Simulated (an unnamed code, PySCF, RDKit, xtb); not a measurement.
**Isomers of C5H6O2Si, a sample narrowed down**

A sample of isomers of C5H6O2Si is drawn. Aim: find which of them has the lowest free energy at 298.15 K, then its properties. The sample is small against all isomers, and the most stable one of this formula need not be in it.

The funnel: GFN2-xTB relaxations, single points with a density functional, relaxations at r2SCAN-D4/def2-SVP, harmonic vibrations (at GFN2-xTB), and a last energy at a higher level. All values are calculated.

1 further run of the same task is left out (set aside as unsound or not needed).

### 1 Candidates

Isomers were taken from a list of plausible structures; this is a sample, not all of them. That gives 13 candidates.

Candidates are built by distance geometry, with a force field where one applies, in up to four conformers (letters a to d).

### 2 Cheap relaxation of all starts

All 18 starts are relaxed the same way. One of them, c572a (taken from a list of plausible isomers, embedded by distance geometry and MMFF94), in full:

start.xyz

```xyz
14
c572a
C     -1.160567    -0.239546     1.474483
C      0.694504     0.978336     0.557569
C      0.976592     0.273066    -0.581747
C      2.476789     2.342491    -0.233498
C      1.552567     2.137972     0.748352
O     -1.231425    -1.166471     0.647677
O     -0.270757     0.793078     1.477666
Si     2.382160     0.980385    -1.545926
H     -1.818063    -0.162684     2.359845
H      0.497775    -0.640332    -0.920534
H      3.613854     0.096188    -1.514960
H      1.970774     1.578814    -2.862965
H      3.196712     3.101258    -0.292951
H      1.447454     2.802306     1.587818
```

The run is started by

```
$ xtb start.xyz --gfn 2 --opt
```

Standard output, shortened:

```text
* xtb version 6.7.1
[...]
          :  # basis functions                  44          :
[...]
          :  # electrons                        42          :
[...]
          :  Hamiltonian                  GFN2-xTB          :
[...]
          :  net charge                          0          :
          :  unpaired electrons                  0          :
[...]
   *** convergence criteria satisfied after 14 iterations ***
[...]
   *** GEOMETRY OPTIMIZATION CONVERGED AFTER 8 ITERATIONS ***
[...]
   *** convergence criteria satisfied after 3 iterations ***
[...]
         ::                     SUMMARY                     ::
         :::::::::::::::::::::::::::::::::::::::::::::::::::::
         :: total energy             -23.563853729767 Eh    ::
         :: gradient norm              0.000229841395 Eh/a0 ::
         :: HOMO-LUMO gap              2.915917991182 eV    ::
         ::.................................................::
         :: SCC energy               -23.859057557963 Eh    ::
         :: -> isotropic ES            0.051184764468 Eh    ::
         :: -> anisotropic ES          0.001723937796 Eh    ::
         :: -> anisotropic XC          0.005902489961 Eh    ::
         :: -> dispersion             -0.010894684895 Eh    ::
         :: repulsion energy           0.295203828197 Eh    ::
         :: add. restraining           0.000000000000 Eh    ::
         :: total charge               0.000000000000 e     ::
         :::::::::::::::::::::::::::::::::::::::::::::::::::::
[...]
        21        2.0000           -0.3890171             -10.5857 (HOMO)
        22                         -0.2818591              -7.6698 (LUMO)
[...]
     #   Z          covCN         q      C6AA      α(0)
     1   6          2.651     0.340    21.225     7.537
     2   6          2.974     0.128    25.190     8.233
     3   6          2.803    -0.173    32.504     9.340
     4   6          2.808    -0.145    31.711     9.226
     5   6          3.012    -0.047    29.142     8.855
     6   8          0.856    -0.369    21.067     6.154
     7   8          1.707    -0.229    17.792     5.695
     8  14          3.819     0.453    97.981    18.936
     9   1          0.922     0.025     2.665     2.553
    10   1          0.926     0.064     2.147     2.292
    11   1          0.919    -0.064     4.443     3.297
    12   1          0.919    -0.064     4.448     3.298
    13   1          0.926     0.037     2.489     2.467
    14   1          0.926     0.043     2.406     2.426
[...]
molecular dipole:
                 x           y           z       tot (Debye)
 q only:        0.961       0.644      -0.513
   full:        0.630       0.770       0.020       2.529
molecular quadrupole (traceless):
[...]
          | TOTAL ENERGY              -23.563853729767 Eh   |
          | GRADIENT NORM               0.000229841395 Eh/α |
          | HOMO-LUMO GAP               2.915917991182 eV   |
           -------------------------------------------------
[...]
```

### 3 The minima found

18 of the 18 relaxations converged; 1 ended on a minimum already found. 17 distinct structures remain:

| label | start | SMILES after | spin | energy (kcal/mol) |
| --- | --- | --- | --- | --- |
| c842a | drawn | C=C=C1C[SiH2]OC1=O | singlet | 0.0 |
| c028a | drawn | O=C1C=CC(=O)C1[SiH3] | singlet | 19.3 |
| c219a | drawn | O=CC1=C[Si@H](O)C=C1 | singlet | 22.4 |
| c219b | drawn | O=CC1=C[Si@H](O)C=C1 | singlet | 22.6 |
| c714a | drawn | [CH][C][Si]1([OH])[O][CH][C]1[CH3] ‡ | singlet | 32.7 |
| c572a | drawn | O=COC1=C[SiH2]C=C1 | singlet | 34.5 |
| c508a | drawn | C#CC[Si](O)(O)C#C | singlet | 35.4 |
| c390a | drawn | O=C[SiH2]c1ccco1 | singlet | 36.0 |
| c508b | drawn | C#CC[Si](O)(O)C#C | singlet | 36.3 |
| c662a | drawn | O=C[C@@H]1[SiH2]C=CC1=O | singlet | 38.3 |
| c960a | drawn | C[SiH]1C(=O)C=CC1=O | singlet | 51.4 |
| c452a | drawn | C#C[SiH2]/C=C\C(=O)O | singlet | 58.4 |
| c452b | drawn | C#C[SiH2]/C=C\C(=O)O | singlet | 60.3 |
| c272a | drawn | C=CC#C[SiH2]C(=O)O | singlet | 60.3 |
| c452c | drawn | C#C[SiH2]/C=C\C(=O)O | singlet | 62.3 |
| c214a | drawn | C=C[SiH2]C#CC(=O)O | singlet | 64.9 |
| c197a | drawn | O=CO[C@H]1[C@@]23C[C@@]12[SiH2]3 | singlet | 83.6 |

‡ marks the bonded skeleton alone, with all bonds drawn single: no Lewis structure was assigned that passes a check against the bond lengths.

### 4 Screening with a density functional

A choice of the minima (the low ones first, few conformers of a pattern, up to a cap) and the lowest that fell apart get a single point at r2SCAN-D4/def2-SVP on the tight-binding geometry, and one at HF/STO-3G for comparison. The lowest singlets are also tried as triplets at the same geometry (label ending in t). The first, c842a:

input.yaml

```yaml
crystal:
  periodic: [false, false, false]
  atoms:
    - {symbol: C, position_ang: [-1.366330, 2.129354, 0.691766]}
    - {symbol: C, position_ang: [-0.512874, 1.245087, 1.085914]}
    - {symbol: C, position_ang: [0.354233, 0.354075, 1.484759]}
    - {symbol: C, position_ang: [0.820470, -0.829789, 0.674772]}
    - {symbol: C, position_ang: [0.978919, 0.455084, 2.825678]}
    - {symbol: O, position_ang: [1.880077, -0.527056, 3.037336]}
    - {symbol: O, position_ang: [0.749107, 1.286811, 3.656328]}
    - {symbol: Si, position_ang: [2.109823, -1.628268, 1.832811]}
    - {symbol: H, position_ang: [-2.423031, 2.020559, 0.873956]}
    - {symbol: H, position_ang: [-1.057147, 3.023700, 0.175422]}
    - {symbol: H, position_ang: [1.224193, -0.496761, -0.281635]}
    - {symbol: H, position_ang: [-0.024133, -1.481580, 0.446718]}
    - {symbol: H, position_ang: [1.723633, -2.929072, 2.360307]}
    - {symbol: H, position_ang: [3.488508, -1.496853, 1.382409]}
basis:
  gaussian:
    orbitals: def2-SVP
hamiltonian:
  xc: r2scan
  dispersion: d4
scf:
  lower_state_search: off
```

The run is started by

```
$ dft run input.yaml --threads 4 --pin off --max-ram 7830MiB --events-out events.jsonl --progress --plain --runs-dir runs
```

Standard output, shortened:

```text
Warning: RAYON_NUM_THREADS=4 ignored (pool sized by the plan → 4); use --threads N
Functional definition: r2SCAN
  name "r2SCAN"
[...]
1620 factors; their error is unknown
[...]
mean field -17238.53906582 eV, -633.5046259675 hartree, gradient 1.7e-6 eV, S^2 0.000000; 0 other end points of the search recorded, 0 dependent functions left out
reference -17238.53907662 eV, -633.5046263644 hartree; 33, 33 occupied and 113, 113 virtual orbitals, 1620 factors
Total energy: -17238.63904731 eV, -633.5083002194 hartree
Checks for a lower state left out: stability, starts, cluster_reference, orbital_swaps, neighbouring_geometries, increment
```

Run time: 2.2 s. Hardware: 4 threads of Arm Neoverse V1, shared host; peak memory 0.2 GiB.

Relative energies in kcal/mol, each column from its lowest structure that stays in one piece:

| label | SMILES | spin | GFN2-xTB | HF/STO-3G | r2SCAN-D4/def2-SVP |
| --- | --- | --- | --- | --- | --- |
| c219a | O=CC1=C[Si@H](O)C=C1 | singlet | 22.4 | 10.5 | 0.0 |
| c219b | O=CC1=C[Si@H](O)C=C1 | singlet | 22.6 | 11.0 | 2.9 |
| c842a | C=C=C1C[SiH2]OC1=O | singlet | 0.0 | 2.9 | 5.2 |
| c028a | O=C1C=CC(=O)C1[SiH3] | singlet | 19.3 | 0.0 | 11.7 |
| c219at | O=CC1=C[Si@H](O)C=C1 | triplet | – | – | 49.5 |
| c842at | C=C=C1C[SiH2]OC1=O | triplet | – | – | 90.3 |

### 5 Relaxing the best candidates

3 candidates are relaxed at r2SCAN-D4/def2-SVP (chosen among the lowest in one piece, one conformer a pattern). The first, c219a:

input.yaml

```yaml
crystal:
  periodic: [false, false, false]
  atoms:
    - {symbol: C, position_ang: [-0.524027, -1.048801, -0.451829]}
    - {symbol: C, position_ang: [0.050789, -0.368534, 0.709782]}
    - {symbol: C, position_ang: [0.635129, 0.844749, 0.653438]}
    - {symbol: C, position_ang: [0.588384, -0.315612, 3.027955]}
    - {symbol: C, position_ang: [0.029353, -1.006941, 2.031214]}
    - {symbol: O, position_ang: [-1.036085, -2.140670, -0.444382]}
    - {symbol: O, position_ang: [2.774585, 1.711967, 2.570903]}
    - {symbol: Si, position_ang: [1.199262, 1.358380, 2.393561]}
    - {symbol: H, position_ang: [-0.448470, -0.460400, -1.390673]}
    - {symbol: H, position_ang: [0.695263, 1.396817, -0.270278]}
    - {symbol: H, position_ang: [0.544393, 2.546674, 2.911001]}
    - {symbol: H, position_ang: [3.469770, 1.103621, 2.330425]}
    - {symbol: H, position_ang: [0.615085, -0.695545, 4.035584]}
    - {symbol: H, position_ang: [-0.418708, -1.985075, 2.118795]}
basis:
  gaussian:
    orbitals: def2-SVP
hamiltonian:
  xc: {name: r2SCAN}
  dispersion: d4
scf:
  lower_state_search: off
relax:
  f_tol: 0.006
```

The run is started by

```
$ dft run input.yaml --threads 4 --pin off --max-ram 7830MiB --events-out events.jsonl --progress --plain --runs-dir runs
```

Standard output, shortened:

```text
Warning: RAYON_NUM_THREADS=4 ignored (pool sized by the plan → 4); use --threads N
[...]
[... 2 set-up lines as earlier in the session ...]
[...]
1620 factors; their error is unknown
[...]
mean field -17238.76242271 eV, -633.5128341816 hartree, gradient 1.0e-5 eV, S^2 0.000000; 0 other end points of the search recorded, 0 dependent functions left out
[...]
reference -17238.76243328 eV, -633.5128345702 hartree; 33, 33 occupied and 113, 113 virtual orbitals, 1620 factors
relax step   1: F+E_penalty+E_count = -17238.86390982 eV  Δ(F+E_penalty+E_count) = +0.000e0 eV  max|allowed force component| = 1.347e0 eV/Å  Δτ_max = 0.0000 Å  (21 SCF iters, accepted)
[...]
relax step   3: F+E_penalty+E_count = -17238.99103381 eV  Δ(F+E_penalty+E_count) = -1.381e-2 eV  max|allowed force component| = 2.465e-1 eV/Å  Δτ_max = 0.0338 Å  (22 SCF iters, accepted)
[...]
Atom 5 at    -1.051288    -2.126897    -0.406095 Å, force     0.000319     0.001647    -0.000623 eV/Å
Atom 6 at     2.805079     1.731333     2.578573 Å, force     0.002274    -0.003396    -0.001134 eV/Å
Atom 7 at     1.200214     1.333136     2.376276 Å, force    -0.002602    -0.001226     0.003093 eV/Å
Atom 8 at    -0.454673    -0.463790    -1.425838 Å, force     0.000243     0.001729    -0.000740 eV/Å
Atom 9 at     0.707296     1.420305    -0.324248 Å, force    -0.000690    -0.000975     0.001148 eV/Å
Atom 10 at     0.451081     2.505634     2.902177 Å, force     0.000024    -0.000096    -0.001012 eV/Å
Atom 11 at     3.449001     1.054487     2.337321 Å, force    -0.000942     0.002908     0.001472 eV/Å
Atom 12 at     0.638616    -0.709687     4.081633 Å, force     0.000206    -0.000035    -0.000769 eV/Å
Atom 13 at    -0.431107    -1.982770     2.130241 Å, force    -0.000848    -0.002498    -0.000133 eV/Å
Dipole moment:     0.352651     0.187949     0.037661 e Å
Checks for a lower state left out: stability, starts, cluster_reference, orbital_swaps, neighbouring_geometries, increment
```

Run time: 25 s. Hardware: 4 threads of Arm Neoverse V1, shared host; peak memory 0.21 GiB.

Energy change by step (eV): 0.0000, -0.1133, -0.1271, -0.1308, -0.1270, -0.1369, -0.1375, -0.1341, -0.1376, -0.1376.

After the run. Bond lengths: C1–C2 1.479 Å, C2–C3 1.360 Å, C2–C5 1.491 Å, C4–C5 1.352 Å, C1–O6 1.212 Å, C3–Si8 1.890 Å, C4–Si8 1.878 Å, O7–Si8 1.666 Å, C1–H9 1.123 Å, C3–H10 1.095 Å, Si8–H11 1.487 Å, O7–H12 0.965 Å, C4–H13 1.094 Å, C5–H14 1.096 Å. Some angles: C1–C2–C3 123.1°, C1–C2–C5 120.0°, C3–C2–C5 116.9°, C2–C1–O6 123.8°, C2–C3–Si8 106.7°, C2–C5–C4 116.6°, C5–C4–Si8 107.5°, C3–Si8–C4 92.1°, C3–Si8–O7 116.6°, C4–Si8–O7 117.7°.

### 6 After refinement

| label | spin | r2SCAN-D4/def2-SVP (kcal/mol) | r2SCAN-D4/def2-SVP, relaxed (kcal/mol) | time |
| --- | --- | --- | --- | --- |
| c219a | singlet | 0.0 | 0.0 | 25 s |
| c842a | singlet | 5.2 | 4.5 | 27 s |
| c028a | singlet | 11.7 | 12.6 | 23 s |

c219a: Bond lengths: C1–C2 1.479 Å, C2–C3 1.360 Å, C2–C5 1.491 Å, C4–C5 1.352 Å, C1–O6 1.212 Å, C3–Si8 1.890 Å, C4–Si8 1.878 Å, O7–Si8 1.666 Å, C1–H9 1.123 Å, C3–H10 1.095 Å, Si8–H11 1.487 Å, O7–H12 0.965 Å, C4–H13 1.094 Å, C5–H14 1.096 Å. Some angles: C1–C2–C3 123.1°, C1–C2–C5 120.0°, C3–C2–C5 116.9°, C2–C1–O6 123.8°, C2–C3–Si8 106.7°, C2–C5–C4 116.6°, C5–C4–Si8 107.5°, C3–Si8–C4 92.1°, C3–Si8–O7 116.6°, C4–Si8–O7 117.7°.

c842a: Bond lengths: C1–C2 1.305 Å, C2–C3 1.320 Å, C3–C4 1.523 Å, C3–C5 1.511 Å, C5–O6 1.370 Å, C5–O7 1.198 Å, C4–Si8 1.892 Å, O6–Si8 1.703 Å, C1–H9 1.097 Å, C1–H10 1.097 Å, C4–H11 1.102 Å, C4–H12 1.103 Å, Si8–H13 1.487 Å, Si8–H14 1.487 Å. Some angles: C1–C2–C3 179.7°, C2–C3–C4 124.9°, C2–C3–C5 119.2°, C4–C3–C5 115.9°, C3–C4–Si8 101.5°, C3–C5–O6 111.0°, C3–C5–O7 126.7°, O6–C5–O7 122.3°, C5–O6–Si8 115.7°, C4–Si8–O6 95.8°.

c028a: Bond lengths: C1–C2 1.495 Å, C2–C3 1.348 Å, C3–C4 1.495 Å, C1–C5 1.521 Å, C4–C5 1.521 Å, C1–O6 1.211 Å, C4–O7 1.211 Å, C5–Si8 1.911 Å, C2–H9 1.093 Å, C3–H10 1.093 Å, C5–H11 1.105 Å, Si8–H12 1.488 Å, Si8–H13 1.493 Å, Si8–H14 1.488 Å. Some angles: C1–C2–C3 110.6°, C2–C1–C5 107.3°, C2–C1–O6 125.5°, C5–C1–O6 127.2°, C2–C3–C4 110.6°, C3–C4–C5 107.3°, C3–C4–O7 125.5°, C5–C4–O7 127.2°, C1–C5–C4 104.1°, C1–C5–Si8 112.5°.

### 7 Are they minima? Harmonic frequencies

The lowest few in one piece go on as finalists. In this search the thermal terms come from GFN2-xTB at its own nearest minimum. The first, c219a:

start.xyz

```xyz
14
c219a
C     -0.526983    -1.035541    -0.461662
C      0.068061    -0.347467     0.705015
C      0.655615     0.876742     0.625258
C      0.617887    -0.315321     3.061599
C      0.045923    -0.999533     2.045246
O     -1.051288    -2.126897    -0.406095
O      2.805079     1.731333     2.578573
Si     1.200214     1.333136     2.376276
H     -0.454673    -0.463790    -1.425838
H      0.707296     1.420305    -0.324248
H      0.451081     2.505634     2.902177
H      3.449001     1.054487     2.337321
H      0.638616    -0.709687     4.081633
H     -0.431107    -1.982770     2.130241
```

The run is started by

```
$ xtb start.xyz --gfn 2 --ohess tight
```

Standard output, shortened:

```text
* xtb version 6.7.1
[...]
          :  # basis functions                  44          :
[...]
          :  # electrons                        42          :
[...]
          :  Hamiltonian                  GFN2-xTB          :
[...]
          :  net charge                          0          :
          :  unpaired electrons                  0          :
[...]
   *** convergence criteria satisfied after 14 iterations ***
[...]
   *** GEOMETRY OPTIMIZATION CONVERGED AFTER 9 ITERATIONS ***
[...]
   *** convergence criteria satisfied after 3 iterations ***
[...]
         ::                     SUMMARY                     ::
         :::::::::::::::::::::::::::::::::::::::::::::::::::::
         :: total energy             -23.583154228560 Eh    ::
         :: gradient norm              0.000190081649 Eh/a0 ::
         :: HOMO-LUMO gap              2.378880142216 eV    ::
         ::.................................................::
         :: SCC energy               -23.888712979440 Eh    ::
         :: -> isotropic ES            0.059180643428 Eh    ::
         :: -> anisotropic ES          0.003006947064 Eh    ::
         :: -> anisotropic XC          0.008758257926 Eh    ::
         :: -> dispersion             -0.010880700949 Eh    ::
         :: repulsion energy           0.305558750880 Eh    ::
         :: add. restraining           0.000000000000 Eh    ::
         :: total charge              -0.000000000000 e     ::
         :::::::::::::::::::::::::::::::::::::::::::::::::::::
[...]
        21        2.0000           -0.3919152             -10.6646 (HOMO)
        22                         -0.3044931              -8.2857 (LUMO)
[...]
molecular dipole:
                 x           y           z       tot (Debye)
 q only:        0.994       1.051       0.662
   full:        0.956       0.802       0.341       3.287
molecular quadrupole (traceless):
[...]
          | TOTAL ENERGY              -23.583154228555 Eh   |
          | TOTAL ENTHALPY            -23.479395326094 Eh   |
          | TOTAL FREE ENERGY         -23.522624561676 Eh   |
          | GRADIENT NORM               0.000189972508 Eh/α |
[...]
```

### 8 Zero-point energy and free-energy terms

As xtb prints them, at 298.15 K, with its own treatment of low modes:

| label | SMILES | spin | lowest mode (cm⁻¹) | zero-point (kcal/mol) | G − E (kcal/mol) |
| --- | --- | --- | --- | --- | --- |
| c219a | O=CC1=C[Si@H](O)C=C1 | singlet | 64 | 59.0 | 38.0 |
| c842a | C=C=C1C[SiH2]OC1=O | singlet | 40 | 58.1 | 37.3 |
| c028a | O=C1C=CC(=O)C1[SiH3] | singlet | 65 | 56.9 | 35.8 |

### 9 The final energy

Each finalist gets a single point at CCSD(T)/def2-SVP + MP2/def2-TZVPP - MP2/def2-SVP.

c219a, CCSD(T)/def2-SVP:

input.yaml

```yaml
crystal:
  periodic: [false, false, false]
  atoms:
    - symbol: C
      position_ang: [-0.526983, -1.035541, -0.461662]
    - symbol: C
      position_ang: [0.068061, -0.347467, 0.705015]
    - symbol: C
      position_ang: [0.655615, 0.876742, 0.625258]
    - symbol: C
      position_ang: [0.617887, -0.315321, 3.061599]
    - symbol: C
      position_ang: [0.045923, -0.999533, 2.045246]
    - symbol: O
      position_ang: [-1.051288, -2.126897, -0.406095]
    - symbol: O
      position_ang: [2.805079, 1.731333, 2.578573]
    - symbol: Si
      position_ang: [1.200214, 1.333136, 2.376276]
    - symbol: H
      position_ang: [-0.454673, -0.463790, -1.425838]
    - symbol: H
      position_ang: [0.707296, 1.420305, -0.324248]
    - symbol: H
      position_ang: [0.451081, 2.505634, 2.902177]
    - symbol: H
      position_ang: [3.449001, 1.054487, 2.337321]
    - symbol: H
      position_ang: [0.638616, -0.709687, 4.081633]
    - symbol: H
      position_ang: [-0.431107, -1.982770, 2.130241]
basis:
  gaussian:
    orbitals: def2-SVP
correlation:
  method: ccsd_t
  frozen_orbitals: {H: 0, O: 1, C: 1, Si: 5}
```

The run is started by

```
$ dft run input.yaml --threads 4 --pin off --max-ram 7830MiB --events-out events.jsonl --progress --plain --runs-dir runs
```

Standard output, shortened:

```text
Warning: RAYON_NUM_THREADS=4 ignored (pool sized by the plan → 4); use --threads N
Functional definition: HF
  name "HF"
[...]
1464 factors; integrals over basis functions are off by at most 1.3e-3 eV
[...]
mean field -17174.32286857 eV, -631.1447242458 hartree, gradient 9.5e-6 eV, S^2 0.000000; 0 other end points of the search recorded, 0 dependent functions left out; unrestricted orbitals would lower it
12 core orbitals not correlated: weight in the atoms' cores, before any rotation towards them, 1.000 or more for the frozen orbitals, at most 0.000 for the correlated occupied ones
reference -17174.32286857 eV, -631.1447242458 hartree; 21, 21 occupied and 113, 113 virtual orbitals, 1464 factors
second order -29.86881193 eV of doubles, -0.00000000 eV of singles
cycle   1  -30.15507003 eV  change   -2.9e-1 eV  update   1.4e-1
[...]
cycle  10  -31.25117902 eV  change   -4.2e-5 eV  update   4.2e-5
perturbative correction -1.18541767 eV, -0.0435632958 hartree
Total energy: -17206.75946526 eV, -632.3367471877 hartree
```

Run time: 35 s. Hardware: 4 threads of Arm Neoverse V1, shared host; peak memory 1.3 GiB.

### 10 c219a at MP2/def2-TZVPP

input.yaml, as its differences from that of step 9:

```diff
@@ -1 +1,3 @@
+basis:
+  gaussian: {orbitals: def2-TZVPP}
 crystal:
@@ -31,7 +33,2 @@
       position_ang: [-0.431107, -1.982770, 2.130241]
-basis:
-  gaussian:
-    orbitals: def2-SVP
-correlation:
-  method: ccsd_t
-  frozen_orbitals: {H: 0, O: 1, C: 1, Si: 5}
+correlation: {method: mp2, frozen_orbitals: {H: 0, O: 1, C: 1, Si: 5}}
```

The run is started by

```
$ dft run input.yaml --threads 4 --pin off --max-ram 7830MiB --events-out events.jsonl --progress --plain --runs-dir runs
```

Standard output:

```text
Warning: RAYON_NUM_THREADS=4 ignored (pool sized by the plan → 4); use --threads N
[... 2 set-up lines as earlier in the session ...]
  exchange = exact_x
  correlation = 0
2089 factors; integrals over basis functions are off by at most 1.1e-3 eV
mean field evaluation 1: about -17181.0104 eV, gradient 5.4e1 eV
mean field evaluation 2: about -17181.4659 eV, gradient 5.4e1 eV
mean field evaluation 4: about -17188.0082 eV, gradient 6.6e0 eV
mean field evaluation 8: about -17188.1612 eV, gradient 6.0e-1 eV
mean field evaluation 16: about -17188.1636 eV, gradient 6.8e-6 eV
mean field -17188.16363081 eV, -631.6533628766 hartree, gradient 6.8e-6 eV, S^2 0.000000; 0 other end points of the search recorded, 0 dependent functions left out; unrestricted orbitals would lower it
12 core orbitals not correlated: weight in the atoms' cores, before any rotation towards them, 1.000 or more for the frozen orbitals, at most 0.000 for the correlated occupied ones
reference -17188.16363081 eV, -631.6533628766 hartree; 21, 21 occupied and 310, 310 virtual orbitals, 2089 factors
second order -36.98295533 eV of doubles, -0.00000000 eV of singles
Total energy: -17225.14658614 eV, -633.0124614170 hartree
```

Run time: 12 s. Hardware: 4 threads of Arm Neoverse V1, shared host; peak memory 1.2 GiB.

[end of part 1 of 2]
